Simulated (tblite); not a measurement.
**GFN2-xTB run of GaCl2F (SMILES [F][Ga]([Cl])[Cl])**

What is the solvation energy at fixed shape (GBSA, water) of GaCl2F at GFN2-xTB? Input form: a Python script.

The calculation is run with tblite 0.8.0.

6 further runs of the same task are left out: 1 that didn't finish, 5 set aside as unsound or not needed.

### Step 1. The system as given

GaCl2F has 4 atoms, charge 0, and is taken as a singlet. As SMILES, `[F][Ga]([Cl])[Cl]`. Geometry: a GFN2-xTB relaxation, a rough one for these elements and not checked as a minimum.

Bond lengths: Ga1–Cl2 2.076 Å, Ga1–Cl3 2.076 Å, Ga1–F4 1.767 Å. Angles: Cl2–Ga1–Cl3 131.5°, Cl2–Ga1–F4 114.2°, Cl3–Ga1–F4 114.2°.

### Step 2. The charge distribution at GFN2-xTB

The input, xtb_job.py:

```python
import json
import numpy as np
from tblite.interface import Calculator

symbols = ["Ga", "Cl", "Cl", "F"]
numbers = np.array([31, 17, 17, 9])
positions = np.array([
    [0.007880, 0.013710, 0.000180],
    [2.070530, -0.223340, 0.014660],
    [-1.182100, 1.714410, -0.015890],
    [-0.896310, -1.504780, 0.001060],
]) / 0.529177210903

calc = Calculator("GFN2-xTB", numbers, positions, charge=0, uhf=0)
calc.set("verbosity", 0)
calc.add("bond-orders")
calc.add("molecular-multipoles")
wfn = calc.singlepoint()

thr = 0.1
print(f"E(total): {wfn.get('energy') * 27.211386:.8f} eV")
eps = np.atleast_2d(wfn.get("orbital-energies")) * 27.211386
occ = np.atleast_2d(wfn.get("orbital-occupations"))
filled = occ.sum(axis=0) if eps.shape[0] == 1 else occ[0]
homo = np.nonzero(filled > 0.5)[0].max()
print(f"HOMO {eps[0, homo]:.4f} eV")
if homo + 1 < eps.shape[1]:
    print(f"LUMO {eps[0, homo + 1]:.4f} eV, gap {eps[0, homo + 1] - eps[0, homo]:.4f} eV")
mu = wfn.get("dipole") * 2.541746
print(f"dipole: {np.linalg.norm(mu):.4f} D, components " + " ".join(f"{c:.4f}" for c in mu))
q = wfn.get("charges")
print("atom     charge    atomic energy/Eh")
for i, (s, e) in enumerate(zip(symbols, wfn.get("energies"))):
    print(f"{s:<2}{i + 1:<3} {q[i]:9.4f} {e:14.6f}")
bo = wfn.get("bond-orders")
bo = bo[..., 0] if bo.ndim == 3 else bo
print("Wiberg-Mayer bond orders above {}:".format(thr))
for i in range(len(symbols)):
    for k in range(i):
        if bo[i, k] > thr:
            print(f"  {symbols[k]}{k + 1}-{symbols[i]}{i + 1}  {bo[i, k]:.3f}")
print("traceless quadrupole (xx xy yy xz yz zz, e bohr^2):", np.round(wfn.get("quadrupole"), 4))
out = {k: np.asarray(wfn.get(k)).tolist() for k in ("energy", "gradient", "charges", "dipole", "orbital-energies", "orbital-occupations", "bond-orders", "energies", "quadrupole")}
out.update(symbols=symbols, positions=(positions * 0.529177210903).tolist())
json.dump(out, open("results.json", "w"))
```

Command:

```console
python xtb_job.py
```

The program printed:

```text
E(total): -414.01235700 eV
HOMO -12.9494 eV
LUMO -8.9607 eV, gap 3.9887 eV
dipole: 2.2179 D, components 1.1328 1.9068 -0.0008
atom     charge    atomic energy/Eh
Ga1      0.0969      -1.520903
Cl2      0.0580      -4.485136
Cl3      0.0582      -4.485049
F 4     -0.2132      -4.723586
Wiberg-Mayer bond orders above 0.1:
  Ga1-Cl2  1.332
  Ga1-Cl3  1.333
  Cl2-Cl3  0.218
  Ga1-F4  1.144
  Cl2-F4  0.105
  Cl3-F4  0.105
traceless quadrupole (xx xy yy xz yz zz, e bohr^2): [-3.4940e-01 -5.8887e+00 -3.2504e+00  8.6000e-03  3.1000e-03  3.5999e+00]
```

Wall time 0.12 s (1 thread of Arm Neoverse V2, shared host).

Atomic charges (e):

```csv
atom,Mulliken
Ga1,+0.097
Cl2,+0.058
Cl3,+0.058
F4,-0.213
```

### Step 3. The response to a field at GFN2-xTB (GBSA water)

The input, run.py:

```python
"""GFN2-xTB finite-field polarizability"""
import json
import numpy as np
from tblite.interface import Calculator
from tblite.library import ffi

symbols = ["Ga", "Cl", "Cl", "F"]
numbers = np.array([31, 17, 17, 9])
positions = np.array([  # bohr
    [0.014891, 0.025908, 0.000340],
    [3.912735, -0.422051, 0.027703],
    [-2.233845, 3.239765, -0.030028],
    [-1.693780, -2.843622, 0.002003],
])

def dipole(field):
    xtb = Calculator("GFN2-xTB", numbers, positions, charge=0, uhf=0)
    xtb.set("verbosity", 0)
    xtb.set("accuracy", 0.01)
    xtb.add("gbsa-solvation", "water")
    xtb.add("electric-field", ffi.new("double[3]", list(field)))
    return xtb.singlepoint()

F = 0.002  # field step, atomic units
result = dipole([0.0, 0.0, 0.0])
alpha = np.array([(dipole(F * v).get('dipole') - dipole(-F * v).get('dipole')) / (2 * F) for v in np.eye(3)])
print(f"E = {result.get('energy'):.8f} Eh")
print("polarizability tensor (bohr^3)")
for row in alpha:
    print("".join(f"{v:12.4f}" for v in row))
w = np.linalg.eigvalsh((alpha + alpha.T) / 2)
print("principal values", np.round(w, 3), " isotropic %.3f" % w.mean())
out = {k: np.asarray(result.get(k)).tolist() for k in ("energy", "gradient", "charges", "dipole", "orbital-energies", "orbital-occupations")}
out.update(symbols=symbols, positions=(positions * 0.529177210903).tolist(), alpha=alpha.tolist())
json.dump(out, open("results.json", "w"))
```

Command:

```console
python run.py
```

The program printed:

```text
E = -15.21631078 Eh
polarizability tensor (bohr^3)
    126.3814    -30.7754      0.5498
    -30.7776     93.0600     -0.3382
      0.5499     -0.3383     64.7352
principal values [ 64.73   74.724 144.723]  isotropic 94.726
```

Wall time 0.14 s (1 thread of Arm Neoverse V2, shared host).

### Step 4. Outcome

At GFN2-xTB:

| quantity | value |
| --- | --- |
| gas phase: total energy | -15.21467 Eh |
| gas phase: dipole moment | 2.22 D |
| gas phase: HOMO energy | -12.95 eV |
| gas phase: LUMO energy | -8.96 eV |
| gas phase: HOMO–LUMO gap | 3.99 eV |
| gas phase: largest force on an atom | 0.014 eV/Å |
| GBSA, water: total energy | -15.21631 Eh |
| GBSA, water: dipole moment | 2.52 D |
| GBSA, water: HOMO energy | -12.94 eV |
| GBSA, water: LUMO energy | -9.00 eV |
| GBSA, water: HOMO–LUMO gap | 3.94 eV |
| GBSA, water: largest force on an atom | 0.294 eV/Å |
| GBSA, water: mean static polarisability | 94.7 bohr³ |
| energy change from gas to solvent at fixed shape | -0.045 eV |

The solvent model (GBSA, water) lowers the energy by 0.04 eV (−4.3 kJ/mol) at the same shape. The largest force (GBSA, water) is 0.29 eV/Å: the shape isn't a stationary point for this species at this level. Mulliken charges (gas phase) run from -0.21 on F4 to +0.10 on Ga1.
